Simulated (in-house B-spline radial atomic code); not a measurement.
# Cm: a fraction of an electron moved 5d → 7p, part 2 of 3

How does the M06-2X energy of Cm change when part of an electron is moved 5d → 7p?

Calculated with an in-house B-spline radial atomic code; scalar-relativistic (X2C) M06-2X, spin-polarised. How does the M06-2X energy of Cm change when part of an electron is moved 5d → 7p?

**5. 0.375 electron moved 5d → 7p**

The run's settings:

```ini
Z = 96
electrons = 96.0
configuration = [Xe] 4f14 5d9.625 5f7 6s2 6p6 6d1 7s2 7p0.375
hamiltonian = x2c
method = m062x
spin_polarised = True
nucleus = fermi
rms_radius = 5.815319278795736
mass_number = 247
atomic_mass = 247.070352678
speed_of_light = 137.035999084
```

From the record:

```text
status: converged
warnings: ["restarted with heavier damping", "restarted with heavier damping"]
scf [iteration, energy, orbital gradient]:
  - [1, -31237.6608074, 0.328]
  - [2, -31237.6976082, 0.00511]
  - [3, -31237.6982784, 0.00358]
  - [4, -31237.6985102, 0.00265]
  - [5, -31237.6986094, 0.00205]
  - [6, -31237.6986592, 0.00177]
  - [7, -31237.6986877, 0.00153]
  - [8, -31237.6987055, 0.00132]
  - [9, -31237.6987174, 0.00114]
  - [10, -31237.6987257, 0.00099]
  - [11, -31237.6987317, 0.000858]
  - [12, -31237.6987362, 0.000744]
  - [13, -31237.6987395, 0.000647]
  - [14, -31237.698742, 0.000562]
  - [15, -31237.6987439, 0.00049]
  - [16, -31237.6987454, 0.00047]
  - [17, -31237.6987499, 0.000561]
  - [18, -31237.6987508, 0.000572]
  - [19, -31237.698751, 0.000557]
  - [20, -31237.6987521, 0.000263]
  - [21, -31237.6987524, 0.000133]
  - [22, -31237.6987521, 0.000381]
  - [23, -31237.6987523, 0.000122]
  - [24, -31237.6987521, 0.000377]
  - [25, -31237.6987526, 1.59e-05]
  - [26, -31237.6987526, 4.5e-05]
  - [27, -31237.6987526, 1.44e-05]
  - [28, -31237.6987526, 5.76e-06]
  - [29, -31237.6987526, 4.58e-06]
  - [30, -31237.6987526, 3.5e-06]
  - [31, -31237.6987526, 2.25e-06]
  - [32, -31237.6987526, 8.54e-07]
energy [hartree]: {"total": -31237.6987526, "kinetic": 39194.7886573, "nuclear": -81507.1077199, "coulomb": 11604.0992513, "exact_exchange": -279.378767737, "xc": -250.100173581}
orbitals [hartree, bohr; first row names the columns]:
  - ["name", "occ", "eps", "<r>"]
  - ["1s up", 1.0, -4726.0156, 0.011834]
  - ["1s down", 1.0, -4726.0156, 0.011834]
  - ["2s up", 1.0, -900.95491, 0.052649]
  - ["2s down", 1.0, -900.9494, 0.052649]
  - ["2p up", 3.0, -744.72672, 0.049728]
  - ["2p down", 3.0, -744.72046, 0.049728]
  - ["3s up", 1.0, -232.25466, 0.13805]
  - ["3s down", 1.0, -232.2194, 0.13804]
  - ["3p up", 3.0, -189.00637, 0.14258]
  - ["3p down", 3.0, -188.96481, 0.14257]
  - ["3d up", 5.0, -150.68508, 0.1311]
  - ["3d down", 5.0, -150.63539, 0.13109]
  - ["4s up", 1.0, -61.595019, 0.29911]
  - ["4s down", 1.0, -61.559849, 0.29911]
  - ["4p up", 3.0, -47.327592, 0.32228]
  - ["4p down", 3.0, -47.292327, 0.32226]
  - ["4d up", 5.0, -32.853034, 0.3351]
  - ["4d down", 5.0, -32.812958, 0.33501]
  - ["5s up", 1.0, -14.554474, 0.61349]
  - ["5s down", 1.0, -14.438776, 0.61254]
  - ["5p up", 3.0, -9.9130732, 0.68978]
  - ["5p down", 3.0, -9.7460479, 0.68817]
  - ["4f up", 7.0, -18.205249, 0.32735]
  - ["4f down", 7.0, -18.138166, 0.32747]
  - ["5d up", 5.0, -5.0083917, 0.8081]
  - ["5d down", 4.625, -4.7110418, 0.80502]
  - ["5f up", 7.0, -0.59124508, 1.1768]
  - ["6s up", 1.0, -2.4938865, 1.3377]
  - ["6s down", 1.0, -2.3353857, 1.3468]
  - ["6p up", 3.0, -1.2760259, 1.6229]
  - ["6p down", 3.0, -1.1310021, 1.6591]
  - ["6d up", 1.0, -0.083894957, 3.0012]
  - ["7s up", 1.0, -0.23537453, 3.7904]
  - ["7s down", 1.0, -0.21062152, 3.9291]
  - ["7p up", 0.375, -0.03462078, 5.8183]
sum_r [bohr^k]: {"-1": 898.7199, "1": 60.13014, "2": 109.1238}
energy_minus_base [hartree]: 1.74115733
```

Run time: 7.8 s. Hardware: 1 thread, shared host.

**6. 0.5 electron moved 5d → 7p**

The settings differ from step 5 so:

```diff
@@ -2,3 +2,3 @@
 electrons = 96.0
-configuration = [Xe] 4f14 5d9.625 5f7 6s2 6p6 6d1 7s2 7p0.375
+configuration = [Xe] 4f14 5d9.5 5f7 6s2 6p6 6d1 7s2 7p0.5
 hamiltonian = x2c
```

From the record:

```text
status: converged
warnings: ["states collapsed into the nucleus by a negative tau potential were left out of the aufbau"]
scf [iteration, energy, orbital gradient]:
  - [1, -31237.074968, 0.328]
  - [2, -31237.1118852, 0.00497]
  - [3, -31237.1127179, 0.00224]
  - [4, -31237.1127919, 0.00146]
  - [5, -31237.1128372, 0.000583]
  - [6, -31237.1128447, 0.000428]
  - [7, -31237.1128471, 0.000529]
  - [8, -31237.1128451, 0.000405]
  - [9, -31237.1128425, 0.000495]
  - [10, -31237.1128454, 0.000488]
  - [11, -31237.1128485, 0.000566]
  - [12, -31237.1128487, 0.000555]
  - [13, -31237.1128411, 0.000625]
  - [14, -31237.1128424, 0.000432]
  - [15, -31237.1128435, 0.000543]
  - [16, -31237.1128441, 0.000646]
  - [17, -31237.1128435, 0.000819]
  - [18, -31237.1128456, 0.00112]
  - [19, -31237.1128476, 0.00104]
  - [20, -31237.1128444, 0.00147]
  - [21, -31237.1128485, 0.000598]
  - [22, -31237.112841, 0.00254]
  - [23, -31237.112812, 0.000745]
  - [24, -31237.1128465, 0.00111]
  - [25, -31237.1128496, 0.000836]
  - [26, -31237.1128515, 0.000698]
  - [27, -31237.1128482, 0.000812]
  - [28, -31237.1128469, 0.00101]
  - [29, -31237.1128511, 0.000496]
  - [30, -31237.1128511, 0.000235]
  - [31, -31237.1128512, 0.000286]
  - [32, -31237.1128044, 0.00348]
  - [33, -31237.1128464, 0.0014]
  - [34, -31237.1128503, 0.000964]
  - [35, -31237.112851, 0.00021]
  - [36, -31237.1128501, 0.000366]
  - [37, -31237.1128508, 0.000311]
  - [38, -31237.1128505, 0.000273]
  - [39, -31237.1128494, 0.000428]
  - [40, -31237.1128501, 0.000268]
  - [41, -31237.1128499, 0.000346]
  - [42, -31237.1128498, 0.000317]
  - [43, -31237.1128498, 0.00037]
  - [44, -31237.1128504, 0.00032]
  - [45, -31237.1128502, 0.000325]
  - "... 24 more rows left out ..."
energy [hartree]: {"total": -31237.1128498, "kinetic": 39194.2736671, "nuclear": -81501.2219766, "coulomb": 11599.2070133, "exact_exchange": -279.306133413, "xc": -250.065420127}
orbitals [hartree, bohr; first row names the columns]:
  - ["name", "occ", "eps", "<r>"]
  - ["1s up", 1.0, -4726.0781, 0.011834]
  - ["1s down", 1.0, -4726.078, 0.011834]
  - ["2s up", 1.0, -901.01854, 0.052649]
  - ["2s down", 1.0, -901.01182, 0.052649]
  - ["2p up", 3.0, -744.79043, 0.049728]
  - ["2p down", 3.0, -744.78269, 0.049728]
  - ["3s up", 1.0, -232.31421, 0.13805]
  - ["3s down", 1.0, -232.27749, 0.13804]
  - ["3p up", 3.0, -189.06593, 0.14258]
  - ["3p down", 3.0, -189.0228, 0.14257]
  - ["3d up", 5.0, -150.74536, 0.1311]
  - ["3d down", 5.0, -150.69363, 0.13109]
  - ["4s up", 1.0, -61.653352, 0.29911]
  - ["4s down", 1.0, -61.615681, 0.29911]
  - ["4p up", 3.0, -47.385733, 0.32228]
  - ["4p down", 3.0, -47.347781, 0.32225]
  - ["4d up", 5.0, -32.911101, 0.33509]
  - ["4d down", 5.0, -32.867614, 0.335]
  - ["5s up", 1.0, -14.609389, 0.61336]
  - ["5s down", 1.0, -14.487607, 0.61239]
  - ["5p up", 3.0, -9.9663231, 0.68951]
  - ["5p down", 3.0, -9.7900987, 0.68787]
  - ["4f up", 7.0, -18.263205, 0.32733]
  - ["4f down", 7.0, -18.19332, 0.32744]
  - ["5d up", 5.0, -5.0585771, 0.8073]
  - ["5d down", 4.5, -4.7409324, 0.80447]
  - ["5f up", 7.0, -0.63096591, 1.1674]
  - ["6s up", 1.0, -2.5276775, 1.3346]
  - ["6s down", 1.0, -2.3644044, 1.3445]
  - ["6p up", 3.0, -1.303088, 1.6163]
  - ["6p down", 3.0, -1.1555056, 1.6534]
  - ["6d up", 1.0, -0.096801487, 2.932]
  - ["7s up", 1.0, -0.24659936, 3.7553]
  - ["7s down", 1.0, -0.21722038, 3.8813]
  - ["7p up", 0.5, -0.042932322, 5.5993]
sum_r [bohr^k]: {"-1": 898.6588, "1": 60.37845, "2": 110.6067}
energy_minus_base [hartree]: 2.32706014
```

Run time: 2.3 s. Hardware: 1 thread, shared host.

**7. 0.625 electron moved 5d → 7p**

The settings differ from step 6 so:

```diff
@@ -2,3 +2,3 @@
 electrons = 96.0
-configuration = [Xe] 4f14 5d9.5 5f7 6s2 6p6 6d1 7s2 7p0.5
+configuration = [Xe] 4f14 5d9.375 5f7 6s2 6p6 6d1 7s2 7p0.625
 hamiltonian = x2c
```

From the record:

```text
status: converged
warnings: ["restarted with heavier damping", "states collapsed into the nucleus by a negative tau potential were left out of the aufbau"]
scf [iteration, energy, orbital gradient]:
  - [1, -31236.4863981, 0.328]
  - [2, -31236.5233747, 0.00484]
  - [3, -31236.523805, 0.00332]
  - [4, -31236.5239931, 0.00265]
  - [5, -31236.5240874, 0.0023]
  - [6, -31236.5241407, 0.00199]
  - [7, -31236.524174, 0.00173]
  - [8, -31236.5241965, 0.0015]
  - [9, -31236.5242126, 0.0013]
  - [10, -31236.5242245, 0.00113]
  - [11, -31236.5242334, 0.000981]
  - [12, -31236.5242403, 0.000874]
  - [13, -31236.5242457, 0.000796]
  - [14, -31236.52425, 0.000723]
  - [15, -31236.5242534, 0.000656]
  - [16, -31236.5242561, 0.000595]
  - [17, -31236.5242647, 0.000561]
  - [18, -31236.5242669, 0.000547]
  - [19, -31236.523682, 0.0033]
  - [20, -31236.5240981, 0.00279]
  - [21, -31236.5241712, 0.00226]
  - [22, -31236.5242134, 0.0017]
  - [23, -31236.5242599, 0.000935]
  - [24, -31236.5242619, 0.000739]
  - [25, -31236.5242671, 0.000919]
  - [26, -31236.5242655, 0.00104]
  - [27, -31236.5242678, 0.000853]
  - [28, -31236.5242686, 0.000482]
  - [29, -31236.5242647, 0.00071]
  - [30, -31236.5242688, 0.00036]
  - [31, -31236.5242687, 0.000249]
  - [32, -31236.5242692, 9.2e-05]
  - [33, -31236.5242693, 2.82e-05]
  - [34, -31236.5242693, 2.31e-05]
  - [35, -31236.5242693, 1.46e-05]
  - [36, -31236.5242693, 8.95e-06]
  - [37, -31236.5242693, 4.61e-06]
  - [38, -31236.5242693, 2.06e-06]
  - [39, -31236.5242693, 3.89e-07]
energy [hartree]: {"total": -31236.5242693, "kinetic": 39193.7565512, "nuclear": -81495.3154097, "coulomb": 11594.3010589, "exact_exchange": -279.235777926, "xc": -250.030691685}
orbitals [hartree, bohr; first row names the columns]:
  - ["name", "occ", "eps", "<r>"]
  - ["1s up", 1.0, -4726.1409, 0.011834]
  - ["1s down", 1.0, -4726.1407, 0.011834]
  - ["2s up", 1.0, -901.0824, 0.052649]
  - ["2s down", 1.0, -901.07448, 0.052649]
  - ["2p up", 3.0, -744.85438, 0.049728]
  - ["2p down", 3.0, -744.84516, 0.049728]
  - ["3s up", 1.0, -232.37401, 0.13805]
  - ["3s down", 1.0, -232.33583, 0.13804]
  - ["3p up", 3.0, -189.12574, 0.14258]
  - ["3p down", 3.0, -189.08106, 0.14257]
  - ["3d up", 5.0, -150.8059, 0.1311]
  - ["3d down", 5.0, -150.75213, 0.13108]
  - ["4s up", 1.0, -61.711931, 0.2991]
  - ["4s down", 1.0, -61.671751, 0.29911]
  - ["4p up", 3.0, -47.444121, 0.32227]
  - ["4p down", 3.0, -47.403467, 0.32225]
  - ["4d up", 5.0, -32.96941, 0.33508]
  - ["4d down", 5.0, -32.922497, 0.335]
  - ["5s up", 1.0, -14.664508, 0.61323]
  - ["5s down", 1.0, -14.536747, 0.61224]
  - ["5p up", 3.0, -10.019765, 0.68923]
  - ["5p down", 3.0, -9.8344185, 0.68755]
  - ["4f up", 7.0, -18.321401, 0.32732]
  - ["4f down", 7.0, -18.248706, 0.3274]
  - ["5d up", 5.0, -5.1089181, 0.80649]
  - ["5d down", 4.375, -4.7709831, 0.80391]
  - ["5f up", 7.0, -0.67086968, 1.1584]
  - ["6s up", 1.0, -2.5614707, 1.3315]
  - ["6s down", 1.0, -2.3933518, 1.3423]
  - ["6p up", 3.0, -1.3300281, 1.6096]
  - ["6p down", 3.0, -1.1799678, 1.6478]
  - ["6d up", 1.0, -0.10967046, 2.8731]
  - ["7s up", 1.0, -0.25837221, 3.7241]
  - ["7s down", 1.0, -0.22350125, 3.8343]
  - ["7p up", 0.625, -0.05174412, 5.4087]
sum_r [bohr^k]: {"-1": 898.5975, "1": 60.60713, "2": 111.8151}
energy_minus_base [hartree]: 2.91564065
```

Run time: 3.7 s. Hardware: 1 thread, shared host.

[end of part 2 of 3]
